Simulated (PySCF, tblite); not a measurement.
# C4H13BO2Si: geometry, infrared bands and NMR shifts

Aim: predict the infrared bands and NMR shifts of C4H13BO2Si (`CC(C)(C)[SiH2]B(O)O`).

Programs: tblite 0.8.0 and PySCF 2.14.0, with density-fitted response routines of our own. Each step states its level of theory. These are calculated values for one molecule in the gas phase, unless marked as measured. Atoms count from 0, in the outputs and in this text.

### Step 1. Starting geometry

21 atoms, charge 0, multiplicity 1; geometry from: force field or distance geometry start.

Bonds of the start (Å): C0–C1 1.49, C1–C2 1.51, C1–C3 1.52, C1–Si4 1.87, Si4–B5 1.92, B5–O6 1.47, B5–O7 1.46, C0–H8 1.12, C0–H9 1.11, C0–H10 1.09, C2–H11 1.13, C2–H12 1.11, C2–H13 1.11, C3–H14 1.10, C3–H15 1.12, C3–H16 1.13, Si4–H17 1.47, Si4–H18 1.47, O6–H19 0.99, O7–H20 0.99.

### Step 2. Relaxing the molecule with GFN2-xTB

Job settings and geometry (Å):

```
{"job": {"kind": "relax", "xc": "GFN2-xTB", "basis": "xTB"}, "charge": 0, "multiplicity": 1}
C     -1.070100    -0.139600    -1.483000
C     -0.818700    -0.077200    -0.018000
C     -0.994600     1.347100     0.462000
C     -1.839600    -0.926500     0.722700
Si     0.834900    -0.787000     0.498900
B      2.337200     0.252800    -0.094200
O      3.695100    -0.290000     0.089900
O      2.243300     1.577200    -0.700700
H     -2.104200    -0.559000    -1.601500
H     -1.074400     0.909400    -1.859300
H     -0.393800    -0.784200    -2.051700
H     -2.108400     1.548800     0.412300
H     -0.599300     1.507400     1.488300
H     -0.538500     2.070900    -0.246600
H     -2.878600    -0.666900     0.485700
H     -1.637400    -2.017600     0.557700
H     -1.594500    -0.786800     1.818200
H      0.820800    -0.815700     1.972000
H      0.947000    -2.134100    -0.078100
H      3.709300    -1.280500     0.031000
H      3.055500     2.068300    -0.405900
```

Run with:

```bash
$ OMP_NUM_THREADS=1 python probes_run.py task.json out
```

The driver reads the jobs from task.json and runs them one after another.

What it wrote:

```text
step      E/eV     max force
  0    -716.06581    3.483
  1    -716.59170    2.000
  2    -716.78572    1.287
  3    -716.86315    0.920
  4    -716.98801    0.870
  5    -717.03417    0.878
  6    -717.10232    0.564
  7    -717.12710    0.382
  8    -717.15000    0.380
  9    -717.16593    0.343
 10    -717.17671    0.226
 11    -717.18416    0.267
 12    -717.18952    0.257
 13    -717.19469    0.181
 14    -717.19936    0.162
 15    -717.20528    0.278
 16    -717.21197    0.334
 17    -717.21754    0.241
 18    -717.22149    0.146
 19    -717.22512    0.147
 20    -717.22914    0.241
 21    -717.23409    0.276
 22    -717.23883    0.188
 23    -717.24223    0.118
 24    -717.24497    0.134
 25    -717.24837    0.183
 26    -717.25274    0.203
 27    -717.25759    0.190
 28    -717.26246    0.174
 29    -717.26707    0.176
 30    -717.27182    0.177
 31    -717.27757    0.179
 32    -717.28431    0.220
 33    -717.29210    0.268
 34    -717.30043    0.269
 35    -717.29825    0.517
 36    -717.31168    0.154
 37    -717.31598    0.155
 38    -717.32703    0.253
 39    -717.33130    0.215
 40    -717.33943    0.126
 41    -717.34235    0.111
 42    -717.34513    0.113
 43    -717.34721    0.123
 44    -717.34888    0.121
 45    -717.35060    0.088
 46    -717.35323    0.102
 47    -717.35491    0.081
 48    -717.35688    0.078
 49    -717.35803    0.080
 50    -717.35915    0.071
 51    -717.36015    0.055
 52    -717.36096    0.063
 53    -717.36169    0.060
 54    -717.36257    0.074
 55    -717.36376    0.097
 56    -717.36531    0.093
 57    -717.36701    0.095
 58    -717.36834    0.079
 59    -717.36911    0.074
 60    -717.36957    0.058
 61    -717.37000    0.060
 62    -717.37057    0.054
 63    -717.37146    0.053
 64    -717.37194    0.047
 65    -717.37231    0.035
 66    -717.37264    0.041
 67    -717.37320    0.057
 68    -717.37400    0.076
 69    -717.37486    0.066
 70    -717.37539    0.047
 71    -717.37563    0.031
 72    -717.37576    0.024
 73    -717.37588    0.026
 74    -717.37603    0.029
 75    -717.37619    0.029
 76    -717.37634    0.029
 77    -717.37646    0.029
 78    -717.37657    0.026
 79    -717.37666    0.026
 80    -717.37675    0.023
 81    -717.37681    0.016
 82    -717.37685    0.020
 83    -717.37690    0.020
 84    -717.37696    0.023
 85    -717.37705    0.028
 86    -717.37714    0.023
 87    -717.37720    0.015
 88    -717.37723    0.013
 89    -717.37726    0.015
 90    -717.37732    0.020
 91    -717.37739    0.018
 92    -717.37745    0.015
 93    -717.37749    0.018
 94    -717.37754    0.019
 95    -717.37761    0.024
 96    -717.37774    0.034
 97    -717.37795    0.041
 98    -717.37815    0.036
 99    -717.37828    0.026
100    -717.37835    0.022
101    -717.37841    0.019
102    -717.37847    0.021
103    -717.37852    0.014
104    -717.37854    0.013
105    -717.37857    0.012
106    -717.37860    0.014
107    -717.37864    0.014
108    -717.37868    0.012
109    -717.37872    0.016
110    -717.37876    0.021
111    -717.37882    0.023
112    -717.37888    0.016
113    -717.37891    0.013
114    -717.37893    0.013
115    -717.37895    0.013
116    -717.37899    0.018
117    -717.37905    0.018
118    -717.37911    0.013
119    -717.37915    0.015
120    -717.37919    0.015
121    -717.37923    0.013
122    -717.37927    0.011
123    -717.37930    0.012
124    -717.37933    0.017
125    -717.37937    0.020
126    -717.37942    0.016
127    -717.37949    0.014
128    -717.37955    0.015
129    -717.37959    0.016
130    -717.37963    0.016
131    -717.37967    0.013
132    -717.37971    0.013
133    -717.37974    0.012
134    -717.37977    0.010
```

Step by step: (not every step is listed)

| step | energy from step 0 (eV) | largest force (eV/Å) |
| --- | --- | --- |
| 0 | 0.0000 | 3.4833 |
| 1 | -0.5259 | 1.9997 |
| 2 | -0.7199 | 1.2867 |
| 3 | -0.7973 | 0.9197 |
| 4 | -0.9222 | 0.8700 |
| 5 | -0.9684 | 0.8779 |
| 6 | -1.0365 | 0.5645 |
| 7 | -1.0613 | 0.3817 |
| 8 | -1.0842 | 0.3802 |
| 20 | -1.1633 | 0.2408 |
| 32 | -1.2185 | 0.2203 |
| 44 | -1.2831 | 0.1213 |
| 56 | -1.2995 | 0.0933 |
| 68 | -1.3082 | 0.0759 |
| 80 | -1.3109 | 0.0227 |
| 92 | -1.3116 | 0.0154 |
| 104 | -1.3127 | 0.0135 |
| 116 | -1.3132 | 0.0177 |
| 128 | -1.3137 | 0.0152 |
| 129 | -1.3138 | 0.0164 |
| 130 | -1.3138 | 0.0164 |
| 131 | -1.3139 | 0.0130 |
| 132 | -1.3139 | 0.0131 |
| 133 | -1.3139 | 0.0121 |
| 134 | -1.3140 | 0.0103 |

Distances of close pairs at the start and the end, largest changes first:

```csv
bond,before (Å),after (Å),change (Å)
B5–O7,1.460,1.349,-0.110
B5–O6,1.474,1.365,-0.109
Si4–B5,1.921,1.977,+0.056
C1–Si4,1.872,1.921,+0.049
C3–H16,1.131,1.087,-0.044
C2–H11,1.133,1.091,-0.042
C0–C1,1.488,1.529,+0.042
O6–H19,0.992,0.954,-0.038
```

The final coordinates are the input of the step that follows.

### Step 3. Harmonic vibrations with GFN2-xTB

Job settings and geometry (Å):

```
{"job": {"kind": "ir", "xc": "GFN2-xTB", "basis": "xTB"}, "charge": 0, "multiplicity": 1}
C     -0.980356    -0.127505    -1.432688
C     -0.850841    -0.119532     0.091139
C     -1.051040     1.309990     0.595377
C     -1.936069    -1.014539     0.685478
Si     0.897796    -0.735004     0.595577
B      2.383751     0.311948    -0.182196
O      3.671420    -0.129604    -0.287894
O      2.154021     1.562586    -0.634164
H     -1.967052     0.223957    -1.735993
H     -0.234575     0.523391    -1.884770
H     -0.844846    -1.133082    -1.827041
H     -2.024909     1.693431     0.288406
H     -1.000983     1.344791     1.682119
H     -0.282911     1.967955     0.194958
H     -2.926494    -0.654655     0.405893
H     -1.831243    -2.035928     0.327866
H     -1.872039    -1.028825     1.770701
H      0.925870    -0.773178     2.075181
H      0.966750    -2.172382     0.232609
H      3.867912    -1.011200     0.020125
H      2.926919     2.014329    -0.981153
```

What it wrote:

```text
mode    cm-1     km/mol
  1      -5.3      1.61
  2      49.6      0.17
  3      82.9      0.51
  4     207.7      3.13
  5     214.5      0.45
  6     222.1      0.34
  7     242.2      1.53
  8     264.2      0.13
  9     270.1      0.06
 10     305.1     10.33
 11     352.5     18.74
 12     377.5      0.75
 13     386.4      6.53
 14     400.8     17.23
 15     509.6     20.68
 16     558.7     83.79
 17     566.9      9.56
 18     618.6      0.55
 19     620.8      5.20
 20     672.0    232.82
 21     720.1    349.17
 22     824.5    259.70
 23     892.3     25.21
 24     951.6    113.39
 25     966.2     17.94
 26     966.9    129.91
 27     973.8      0.41
 28     975.3      0.42
 29    1035.1      4.61
 30    1036.3      4.41
 31    1199.7    382.07
 32    1224.5      0.70
 33    1227.4     14.25
 34    1237.1      1.52
 35    1259.0    167.55
 36    1409.4      3.17
 37    1410.8      2.43
 38    1431.8      0.39
 39    1500.3      0.24
 40    1500.6      0.02
 41    1502.3      0.19
 42    1513.5      4.29
 43    1516.0      2.96
 44    1519.3      2.42
 45    2094.6    485.39
 46    2127.7    298.07
 47    2988.5      4.98
 48    2990.9      2.59
 49    2997.0    162.02
 50    3015.8     27.15
 51    3020.6     15.95
 52    3026.4     26.50
 53    3031.3     76.60
 54    3035.4     24.80
 55    3038.0     40.50
 56    3565.6      8.15
 57    3669.4     12.54
```

Which atoms move in the most intense modes:

```csv
cm⁻¹,km/mol,atoms
672,232.8,"H20 77 %, O7 11 %"
720,349.2,"H18 37 %, H17 33 %, Si4 22 %"
824,259.7,"H18 49 %, H17 47 %"
1200,382.1,"B5 64 %, O6 21 %"
1259,167.6,"B5 64 %, O7 21 %"
2095,485.4,H18 90 %
2128,298.1,H17 90 %
2997,162.0,"H14 45 %, H8 29 %, H11 16 %"
```

### Step 4. NMR shieldings: PBE0/pcSseg-1

Same as in step 3 but for these lines:

```diff
@@ -1,2 +1,2 @@
-{"job": {"kind": "ir", "xc": "GFN2-xTB", "basis": "xTB"}, "charge": 0, "multiplicity": 1}
+{"job": {"kind": "nmr", "xc": "PBE0", "basis": "pcSseg-1"}, "charge": 0, "multiplicity": 1}
 C     -0.980356    -0.127505    -1.432688
```

Level: GIAO PBE0/pcSseg-1 NMR shielding, non-relativistic, gas phase.

What it wrote:

```text
coarse grid: 17288 points
cycle   1  E = -624.3577981036  dE =  7.655e-01  |g| = 9.122e-01  |ddm| = 3.854e+00
cycle   2  E = -624.2162444046  dE =  1.416e-01  |g| = 1.267e+00  |ddm| = 1.538e+00
cycle   3  E = -624.5187308904  dE = -3.025e-01  |g| = 8.345e-02  |ddm| = 9.572e-01
cycle   4  E = -624.5200424079  dE = -1.312e-03  |g| = 3.216e-02  |ddm| = 7.976e-02
cycle   5  E = -624.5202710595  dE = -2.287e-04  |g| = 7.469e-03  |ddm| = 2.726e-02
cycle   6  E = -624.5202808749  dE = -9.815e-06  |g| = 3.392e-03  |ddm| = 8.251e-03
cycle   7  E = -624.5202829364  dE = -2.062e-06  |g| = 6.405e-04  |ddm| = 2.442e-03
final grid: 160224 points
cycle   8  E = -624.5864286720  dE = -6.663e-05  |g| = 1.074e-02  |ddm| = 3.676e-02
cycle   9  E = -624.5864094368  dE =  1.924e-05  |g| = 1.429e-02  |ddm| = 2.010e-02
cycle  10  E = -624.5864554313  dE = -4.599e-05  |g| = 1.096e-03  |ddm| = 1.190e-02
cycle  11  E = -624.5864556686  dE = -2.373e-07  |g| = 3.094e-04  |ddm| = 1.089e-03
cycle  12  E = -624.5864556858  dE = -1.727e-08  |g| = 1.087e-04  |ddm| = 2.543e-04
cycle  13  E = -624.5864556877  dE = -1.880e-09  |g| = 3.783e-05  |ddm| = 9.094e-05
cycle  14  E = -624.5864556880  dE = -2.658e-10  |g| = 5.712e-06  |ddm| = 3.107e-05
converged SCF energy = -624.5864556880

GIAO shielding tensors (ppm)
atom      isotropic    diamagn.    paramagn.     s11        s22        s33       span
  0 C      156.915     249.803     -92.889    140.321    144.479    185.944     45.623
  1 C      166.615     247.076     -80.461    164.632    166.189    169.024      4.392
  2 C      157.462     249.706     -92.244    140.649    145.802    185.935     45.286
  3 C      154.398     247.913     -93.514    136.439    140.843    185.913     49.474
  4 Si     415.431     883.977    -468.546    364.230    379.341    502.723    138.493
  5 B       69.577     198.347    -128.770     48.374     64.398     95.959     47.585
  6 O      170.871     384.518    -213.647      9.881    249.616    253.117    243.236
  7 O      189.526     389.300    -199.774     73.186    230.657    264.734    191.549
  8 H       30.888      32.131      -1.243     27.384     28.213     37.067      9.683
  9 H       30.184      32.560      -2.376     25.254     29.589     35.709     10.455
 10 H       30.656      32.327      -1.672     26.759     28.324     36.884     10.124
 11 H       30.933      32.037      -1.104     27.437     28.251     37.110      9.673
 12 H       30.689      32.160      -1.471     26.889     28.221     36.957     10.068
 13 H       29.740      32.147      -2.406     24.181     29.409     35.631     11.450
 14 H       30.847      31.143      -0.295     27.245     28.209     37.088      9.843
 15 H       30.551      31.200      -0.650     26.356     28.353     36.943     10.587
 16 H       30.532      31.142      -0.610     26.365     28.341     36.889     10.524
 17 H       28.048      31.320      -3.272     24.561     26.734     32.849      8.288
 18 H       28.209      31.930      -3.720     24.414     27.134     33.080      8.666
 19 H       26.881      31.292      -4.411     21.682     23.912     35.048     13.366
 20 H       26.862      29.370      -2.508     21.627     22.147     36.812     15.185
```

Run time: 72 s. Hardware: 1 thread of Arm Neoverse N1, shared host; peak memory 0.92 GiB.

Shifts follow as δ = σ(reference) − σ, with reference shieldings (ppm) from runs at the same level and on the same kind of geometry: 1H TMS 31.72, 13C TMS 186.9, 29Si TMS 349.2, 17O H2O 336.1, 11B BF3·OEt2 100.1. The references are single molecules in the gas phase, so shifts against H2O, NH3, PH3, H3PO4 or CFCl3 are not on the usual liquid scales and can be off by tens of ppm. Atoms listed in one row are averaged.

```
                           atoms                                environment  σ (ppm)  δ (ppm)  δ scaled to CDCl3
                      C0, C2, C3                              methyl carbon    156.3     30.7               28.0
                              C1  fully substituted sp3 carbon bonded to Si    166.6     20.3               17.9
                        H19, H20          hydrogen on an oxygen bonded to B    26.87     4.85                  –
                        H17, H18       hydrogen on a silicon bonded to C, B    28.13     3.59                  –
H8, H9, H10, H11, H12 and 4 more                hydrogen on a methyl carbon    30.56     1.16               1.20
                             Si4                silicon bonded to C, B, 2 H    415.4    -66.3                  –
                              B5                    boron bonded to 2 O, Si     69.6     30.5                  –
                          O6, O7                      oxygen bonded to B, H    180.2    155.9                  –
```

The scaled column applies a straight-line fit of computed shieldings to shifts measured in CDCl3 (root-mean-square error 0.16 ppm for H, 1.9 ppm for C).

The run also stored atomic charges by several schemes (e):

```csv
atoms,Mulliken,IAO,Hirshfeld,ESP fit
"C0, C2, C3",-0.18,-0.41,-0.12,-0.53
C1,-0.75,-0.18,-0.05,0.67
Si4,0.37,0.51,0.24,-0.08
B5,0.35,0.26,0.16,0.61
"O6, O7",-0.41,-0.54,-0.25,-0.70
```

Mayer bond orders: C0–C1 1.00, C1–C2 1.01, C1–C3 1.01, C1–Si4 0.86, Si4–B5 0.93, B5–O6 1.19, B5–O7 1.22.

### Step 5. Results

| quantity | value |
| --- | --- |
| strongest single infrared mode (GFN2-xTB) | 2095 cm⁻¹, 485 km/mol |
| zero-point energy (GFN2-xTB) | 106.2 kcal/mol |
| 13C shifts against TMS (PBE0/pcSseg-1, means over atoms taken as alike) | 30.7, 20.3 ppm |
| 1H shifts against TMS (PBE0/pcSseg-1, means over atoms taken as alike) | 4.85, 3.59, 1.16 ppm |
| 29Si shifts against TMS (PBE0/pcSseg-1) | -66.3 ppm |
| 11B shifts against BF3·OEt2 (PBE0/pcSseg-1) | 30.5 ppm |
| 17O shifts against H2O (PBE0/pcSseg-1, means over atoms taken as alike) | 155.9 ppm |

The optimisation took 134 steps and gained 1.314 eV; among the close pairs (by a distance rule), B5–O7 changed most, from 1.460 to 1.349 Å. The lowest mode is slightly imaginary (5i cm⁻¹), a soft motion within the noise of the Hessian, so the minimum is not strictly shown. The strongest single mode, at 2095 cm⁻¹, moves mainly H18. Unscaled tight-binding wavenumbers are off by several per cent, some by more. Its intensities can rank the bands wrongly. At PBE0/pcSseg-1: Shielding is most anisotropic at O6, O7 (span 217 ppm, paramagnetic term -207 ppm).
